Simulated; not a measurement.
# GaP (ordered beta-tin type): the structure under pressure, part 3 of 3

Aim: for GaP (ordered beta-tin type), follow the structure under pressure.

DFT PBEsol, scalar-relativistic, plane waves, PAW. Earlier steps stand in the parts before.

## Step 4: Cell and atoms relaxed at 49.6 GPa

It takes the final geometry of step 3.

input.yaml

```yaml
crystal:
  lattice:
    - [-2.2448968001, 2.2448968001, 1.2271219051]
    - [2.2448968001, -2.2448968001, 1.2271219051]
    - [2.2448968001, 2.2448968001, -1.2271219051]
  atoms:
    - { symbol: Ga, position: [0.0, 0.0, 0.0] }
    - { symbol: P, position: [0.75, 0.25, 0.5] }
scf:
  occupations: { method: gaussian, width: 0.1 }
output:
  forces: true
  stress: true
  eigenvalues: true
hamiltonian:
  xc: pbesol
basis:
  ecutwfc: 500
kpoints:
  mp_grid: { grid: [16, 16, 16] }
relax:
  f_tol: 0.005
  max_steps: 60
  cell: { stress_tol: 0.05, p_target: 49.6 }
```

Launch:

```
$ dft run input.yaml --threads 4 --pin off --max-ram 10240MiB --backend cpu --events-out ev --progress --plain --runs-dir out
```

Output:

```text
Warning: RAYON_NUM_THREADS=4 ignored (pool sized by the plan → 4); use --threads N
Engine: dft, aarch64-unknown-linux-gnu
Pseudopotentials: kind: paw
Pseudopotential: Ga, paw, valence charge 13, recommended cutoff 420 eV (normal), Ga.paw
Pseudopotential: P, paw, valence charge 5, recommended cutoff 420 eV (normal), P.paw
Functional definition: PBEsol
  exchange = pbesol_x
  correlation = pbesol_c
Crystal: 2 atoms, lattice volume = 24.737 Å³
Basis set: ecut = 500 eV, 617 PW (Γ), exchange–correlation on 50×50×50 points (8 copies of the dense FFT grid, shifted against one another)
Bands: 13, of which v1, the nominal top of the filled ones, is band 9 counted from 1 (8 counted from 0)
Symmetry: 8 space group operations
Space group: I-4m2 (ITA 119), of the structure as read, at distance tolerance 2.9e-5 Å
k-points: 349 of 4096 (time reversal used)
Non-local potential: Ga, projectors of the file, l = 0: 2, l = 1: 2, l = 2: 3, l = 3: 1
Non-local potential: P, projectors of the file, l = 0: 2, l = 1: 2, l = 2: 2
PAW form: soft (Blöchl's): semilocal exchange-correlation on the pseudo side does not see the compensation charge
PAW frozen core: Ga, regenerated for the run's functional, and the local potential with it (the file was generated under x = pbe(κ = 0.804, μ = 0.2195149727645171), c = pbe(β = 0.06672455060314922))
PAW frozen core: P, regenerated for the run's functional, and the local potential with it (the file was generated under x = pbe(κ = 0.804, μ = 0.2195149727645171), c = pbe(β = 0.06672455060314922))
PAW one-centre angular grid: Ga, 590 points (default); XC on 64 Gauss nodes
PAW one-centre angular grid: P, 110 points (default); XC on 64 Gauss nodes
Initial density: superposition of atomic densities (neutral atoms: chi_scale 0, normalization atom), corrected by the library's trained network
Initial wavefunctions: pseudopotential atomic-orbital guess
Functional: x = pbesol(κ = 0.804, μ = 0.12345679012345678), c = pbesol(β = 0.046)
SCF iter   1: F=—  HF=-4482.514433 eV  |F-HF|=—  |Δ(HF+E_count)|=         —  Δρ=6.08e-3  dr2=7.13e-3  ethr=1.77e-3  ⟨swp⟩=5.4  Hψ=26973  notcnv=0
preconditioner: auto → none  [metal: Δε(μ)=0.047 eV  Ē_g=17.098 eV  σ=0.100 eV  W_gap=0.26  n_scr=4 (ndim 8)  ℏωp=31.7 eV  f_vac=0.000  D(μ)=0.33/eV (n_scr^D=0)  sad-step TF]
SCF iter   2: F=—  HF=-4482.512032 eV  |F-HF|=—  |Δ(HF+E_count)|=   2.40e-3  Δρ=2.98e-3  dr2=2.40e-3  ethr=3.96e-5  ⟨swp⟩=2.1  Hψ=9300  notcnv=0
SCF iter   3: F=—  HF=-4482.511483 eV  |F-HF|=—  |Δ(HF+E_count)|=   5.49e-4  Δρ=1.30e-3  dr2=4.39e-4  ethr=1.34e-5  ⟨swp⟩=2.9  Hψ=7619  notcnv=0
SCF iter   4: F=—  HF=-4482.511269 eV  |F-HF|=—  |Δ(HF+E_count)|=   2.13e-4  Δρ=2.89e-4  dr2=1.00e-5  ethr=2.44e-6  ⟨swp⟩=2.0  Hψ=7591  notcnv=0
SCF iter   5: F=—  HF=-4482.511267 eV  |F-HF|=—  |Δ(HF+E_count)|=   2.42e-6  Δρ=6.55e-5  dr2=3.32e-7  ethr=5.57e-8  ⟨swp⟩=2.7  Hψ=7461  notcnv=0
SCF iter   6: F=-4482.511267 eV  HF=-4482.511267 eV  |F-HF|=2.79e-10  |Δ(HF+E_count)|=   2.07e-7  Δρ=1.19e-5  dr2=1.18e-8  ethr=5.56e-10  ⟨swp⟩=5.5  Hψ=21588  notcnv=0
SCF 1 converged in 6 iterations: F = -4482.511267 eV  dr2 = 1.18e-8
relax step   1: F+E_penalty+E_count = -4482.51126721 eV  Δ(F+E_penalty+E_count) = +0.000e0 eV  max|allowed force component| = 1.249e-16 eV/Å  Δτ_max = 0.0000 Å  P = +42.674 GPa  Ω = 24.737 Å³  (6 SCF iters, dr2 threshold 1.00e-7 eV, accepted)
Crystal: 2 atoms, lattice volume = 24.140 Å³
Initial density: handed on by an earlier stage of this run
Initial wavefunctions: those handed on with the density
iter 1 solved again at ethr=3.04e-6 eV; its pass at ethr=3.10e-3 eV (dr2=5.47e-4 eV) is discarded
SCF iter   1: F=—  HF=-4482.340278 eV  |F-HF|=—  |Δ(HF+E_count)|=         —  Δρ=1.68e-3  dr2=5.62e-4  ethr=3.04e-6  ⟨swp⟩=1.5  Hψ=30978  notcnv=0
preconditioner: auto → none  [metal: Δε(μ)=0.040 eV  Ē_g=17.270 eV  σ=0.100 eV  W_gap=0.22  n_scr=4 (ndim 8)  ℏωp=32.1 eV  f_vac=0.000  D(μ)=0.36/eV (n_scr^D=0)]
SCF iter   2: F=—  HF=-4482.340112 eV  |F-HF|=—  |Δ(HF+E_count)|=   1.66e-4  Δρ=5.47e-4  dr2=4.70e-5  ethr=3.04e-6  ⟨swp⟩=2.9  Hψ=7523  notcnv=0
SCF iter   3: F=—  HF=-4482.340095 eV  |F-HF|=—  |Δ(HF+E_count)|=   1.65e-5  Δρ=3.30e-4  dr2=1.46e-5  ethr=2.61e-7  ⟨swp⟩=2.0  Hψ=7616  notcnv=0
SCF iter   4: F=—  HF=-4482.340093 eV  |F-HF|=—  |Δ(HF+E_count)|=   2.43e-6  Δρ=6.18e-5  dr2=4.31e-7  ethr=8.11e-8  ⟨swp⟩=2.0  Hψ=7362  notcnv=0
SCF iter   5: F=-4482.340093 eV  HF=-4482.340093 eV  |F-HF|=1.74e-8  |Δ(HF+E_count)|=   4.43e-8  Δρ=1.51e-5  dr2=2.42e-8  ethr=1.11e-9  ⟨swp⟩=5.0  Hψ=21596  notcnv=0
SCF 2 converged in 5 iterations: F = -4482.340093 eV  dr2 = 2.42e-8
relax step   2: F+E_penalty+E_count = -4482.34009295 eV  Δ(F+E_penalty+E_count) = +1.712e-1 eV  max|allowed force component| = 9.714e-17 eV/Å  Δτ_max = 0.0000 Å  P = +49.486 GPa  Ω = 24.140 Å³  energy of the carried Pulay correction = +7.464e-5 eV  (5 SCF iters, dr2 threshold 2.00e-7 eV, accepted)
Crystal: 2 atoms, lattice volume = 24.130 Å³
iter 1 solved again at ethr=8.84e-10 eV; its pass at ethr=3.10e-3 eV (dr2=1.59e-7 eV) is discarded
SCF iter   1: F=—  HF=-4482.336958 eV  |F-HF|=—  |Δ(HF+E_count)|=         —  Δρ=3.50e-5  dr2=1.87e-7  ethr=8.84e-10  ⟨swp⟩=2.0  Hψ=29913  notcnv=0
preconditioner: auto → none  [metal: Δε(μ)=0.037 eV  Ē_g=17.296 eV  σ=0.100 eV  W_gap=0.20  n_scr=4 (ndim 8)  ℏωp=32.1 eV  f_vac=0.000  D(μ)=0.35/eV (n_scr^D=0)]
SCF iter   2: F=-4482.336958 eV  HF=-4482.336958 eV  |F-HF|=1.86e-9  |Δ(HF+E_count)|=   6.85e-8  Δρ=1.57e-5  dr2=3.56e-8  ethr=5.09e-10  ⟨swp⟩=2.8  Hψ=17954  notcnv=0
SCF 3 converged in 2 iterations: F = -4482.336958 eV  dr2 = 3.56e-8
relax step   3: F+E_penalty+E_count = -4482.33695807 eV  Δ(F+E_penalty+E_count) = +3.135e-3 eV  max|allowed force component| = 6.939e-18 eV/Å  Δτ_max = 0.0000 Å  P = +49.606 GPa  Ω = 24.130 Å³  energy of the carried Pulay correction = +7.590e-5 eV  (2 SCF iters, dr2 threshold 9.16e-8 eV, accepted)
Initial wavefunctions: pseudopotential atomic-orbital guess (no wavefunctions were taken with the density)
iter 1 solved again at ethr=3.18e-7 eV; its pass at ethr=3.10e-3 eV (dr2=5.73e-5 eV) is discarded
SCF iter   1: F=—  HF=-4482.336886 eV  |F-HF|=—  |Δ(HF+E_count)|=         —  Δρ=2.20e-5  dr2=4.71e-8  ethr=3.18e-7  ⟨swp⟩=2.6  Hψ=38078  notcnv=0
eigensolver tolerance schedule: the retry pair's looser diagonalisation over-reported the residual by 1214.06 of it (diagonalisation noise at 0.14 of the residual, at the tolerance the schedule requests for it); recorded, not acted on — ethr = c·dr2/N_el stays at c = 1.0e-1
SCF iter   2: F=—  HF=-4482.336887 eV  |F-HF|=—  |Δ(HF+E_count)|=   1.72e-6  Δρ=1.45e-5  dr2=2.13e-8  ethr=2.62e-10  ⟨swp⟩=2.0  Hψ=7607  notcnv=0
SCF iter   3: F=—  HF=-4482.336887 eV  |F-HF|=—  |Δ(HF+E_count)|=   2.32e-9  Δρ=3.80e-6  dr2=2.86e-9  ethr=1.18e-10  ⟨swp⟩=2.0  Hψ=7600  notcnv=0
SCF iter   4: F=—  HF=-4482.336887 eV  |F-HF|=—  |Δ(HF+E_count)|=   1.65e-9  Δρ=7.36e-7  dr2=4.68e-11  ethr=1.59e-11  ⟨swp⟩=2.0  Hψ=7656  notcnv=0
SCF iter   5: F=-4482.336887 eV  HF=-4482.336887 eV  |F-HF|=4.55e-12  |Δ(HF+E_count)|=  4.46e-11  Δρ=1.89e-7  dr2=4.26e-12  ethr=1.00e-12  ⟨swp⟩=5.3  Hψ=19289  notcnv=0
SCF 4 converged in 5 iterations: F = -4482.336887 eV  dr2 = 4.26e-12
relax step   4: F+E_penalty+E_count = -4482.33688731 eV  Δ(F+E_penalty+E_count) = +7.076e-5 eV  max|allowed force component| = 6.939e-18 eV/Å  Δτ_max = 0.0000 Å  P = +49.603 GPa  Ω = 24.130 Å³  stress off target by 4.46e-2 GPa  SCF on the basis re-selected at this cell (its energy is not comparable with the rows above)  (5 SCF iters)
basis re-selected at this cell: Δ(F+E_penalty+E_count) = +7.076e-5 eV, ΔP = -0.003 GPa vs the last step (what re-selecting the basis moved, of the pressure what is left beyond the Pulay correction that the steps carried, after the strain that the cell walked since its last selection, with what the two solves' SCF thresholds leave and, on support functions, any second-order correction that the steps lacked; it is no measure of the basis error at this ecutwfc). This SCF's stress stands 4.46e-2 GPa from its target on what of the cell is left free (relax.cell.stress_tol is 5.00e-2 GPa) and its largest allowed force component is 6.94e-18 eV/Å (relax.f_tol is 5.00e-3 eV/Å): within both
SCF converged after 5 iterations
Free energy (F): -4482.336887 eV
Harris-Foulkes:  -4482.336887 eV  (|F-HF|=4.55e-12)
Internal energy: -4482.335121 eV  (E = F + TS)
E sigma→0 (E₀):  -4482.336004 eV
Entropy (-TS):   -0.001766 eV (-0.883 meV/atom)
Fermi energy:    15.608817 eV
--- Per-component energies (eV) ---
  E_band       = 69.057079
  E_kinetic    = 198.371643
  E_local      = -1741.828317  (includes V_loc(G=0)·N_el)
  E_nonlocal   = 459.468361
  E_hartree    = 847.133653
  E_xc         = -136.244707
  E_vxc        = -127.469264  (∫ρ·V_xc dr)
  E_paw        = -2500.835807  (= ΣΔE_a)
  E_vpaw       = -413.752545  (= ΣTr[D̂ρ^β])
  E_aug_tail   = -0.000043  (compensation charges beyond the density's cutoff)
  E_ewald      = -1609.308978
  E_core_change = 0.909074  (= ΣΔE_core)
  E_smearing   = -0.001766  (= −TS)
  E_closure    = 0.000000  (closes the sum)
  Σ components = -4482.336887   (vs F -4482.336887, Δ=0.00e0)
--- Forces (eV/Å), atoms counted from 1 ---
  atom   1  Ga     0.00000000     0.00000000     0.00000000
  atom   2  P      0.00000000     0.00000000    -0.00000000
  max |Σ_I F_I| component: 1.39e-17 eV/Å
--- Stress (GPa, compression-positive) ---
       49.626538       0.000000       0.000000
        0.000000      49.626538       0.000000
        0.000000       0.000000      49.555398
  P = ⅓ Tr σ = 49.6028 GPa (496.028 kbar)
--- Band table (eV; the first three rows and the last of 349) ---
  k-point 0: bands = ["-1.6025", "-0.4770", "-0.1114", "-0.0192", "0.2473", "0.2473", "11.7315", "11.7315", "13.5960", "17.6889", "23.1707", "26.5083", "26.5808"]
  k-point 1: bands = ["-1.5476", "-0.4776", "-0.1079", "-0.0244", "0.2473", "0.2489", "10.9781", "11.7945", "14.1788", "17.9820", "23.1034", "25.0131", "26.0377"]
  k-point 2: bands = ["-1.3845", "-0.4792", "-0.0973", "-0.0392", "0.2476", "0.2534", "9.6834", "11.9819", "14.9569", "18.8562", "22.8522", "23.6402", "25.1431"]
  k-point 348: bands = ["-0.7995", "-0.5327", "0.1688", "0.2814", "0.2814", "4.3175", "6.7427", "6.7427", "7.8139", "21.3573", "22.7379", "30.5473", "30.5473"]
--- Relaxed structure (3 steps of the walk, 3 accepted, 1 SCFs on fresh bases) ---
  F+E_penalty+E_count = -4482.33688731 eV   max|allowed force component| = 6.939e-18 eV/Å   (the final SCF, on the basis selected at the relaxed cell)
  cell:  # Å, volume = 24.1302 Å³
    - [-2.2274157224976747, 2.2274157224976747, 1.2159012985994881]
    - [2.2274157224976747, -2.2274157224976747, 1.2159012985994881]
    - [2.2274157224976747, 2.2274157224976747, -1.2159012985994881]
  atoms:
    - { symbol: Ga, position: [9.209713978152401e-35, -5.2989101112971035e-34, -1.2225284345496676e-33] }
    - { symbol: P, position: [0.7500000000000001, 0.24999999999999994, 0.5000000000000001] }
```

It took 14 s on 4 threads of Arm Neoverse V2, shared host; peak memory 0.5 GiB.

The steps of the relaxation:

| step | E - E(step 1) (eV/cell) | largest force component (eV/Å) | pressure (GPa) | volume (Å³) |
| --- | --- | --- | --- | --- |
| 1 | 0.0000 | 0.0000 | 42.67 | 24.74 |
| 2 | 0.1712 | 0.0000 | 49.49 | 24.14 |
| 3 | 0.1743 | 0.0000 | 49.61 | 24.13 |
| 4 | 0.1744 | 0.0000 | 49.60 | 24.13 |

Step 1 is the start. Step 4 repeats the geometry before it on a plane-wave basis chosen anew for that cell, so its energy need not be comparable with the rows above.

Lengths and angles in the start's conventional setting:

«Before» is this run's own start.

|  | before | after | change |
| --- | --- | --- | --- |
| a (Å) | 4.490 | 4.455 | -0.8 % |
| b (Å) | 4.490 | 4.455 | -0.8 % |
| c (Å) | 2.454 | 2.432 | -0.9 % |
| volume (Å³/atom) | 12.37 | 12.07 | -2.5 % |
| shortest distance (Å) | 2.327 | 2.309 | -0.8 % |
| space group (0.01 Å) | I-4m2 | I-4m2 | same |

Forces and stress were held to the start's 8 operations: a distortion of lower symmetry was not tested.

## Step 5: Results

This closing draws on all 3 parts.

```
step  volume (Å³/atom)  pressure (GPa)  energy above the lowest (meV/atom)  gap on the mesh (eV)  time
   2             12.99            30.7                                 0.0                  0.00  32 s
   3             12.37            42.7                               141.8                  0.00  15 s
   4             12.07            49.6                               229.0                  0.00  14 s
```

From 30.7 to 49.6 GPa the volume falls by 7.1 %; both ends are metals on the mesh. The space group stays I-4m2, which the runs' symmetry holds.
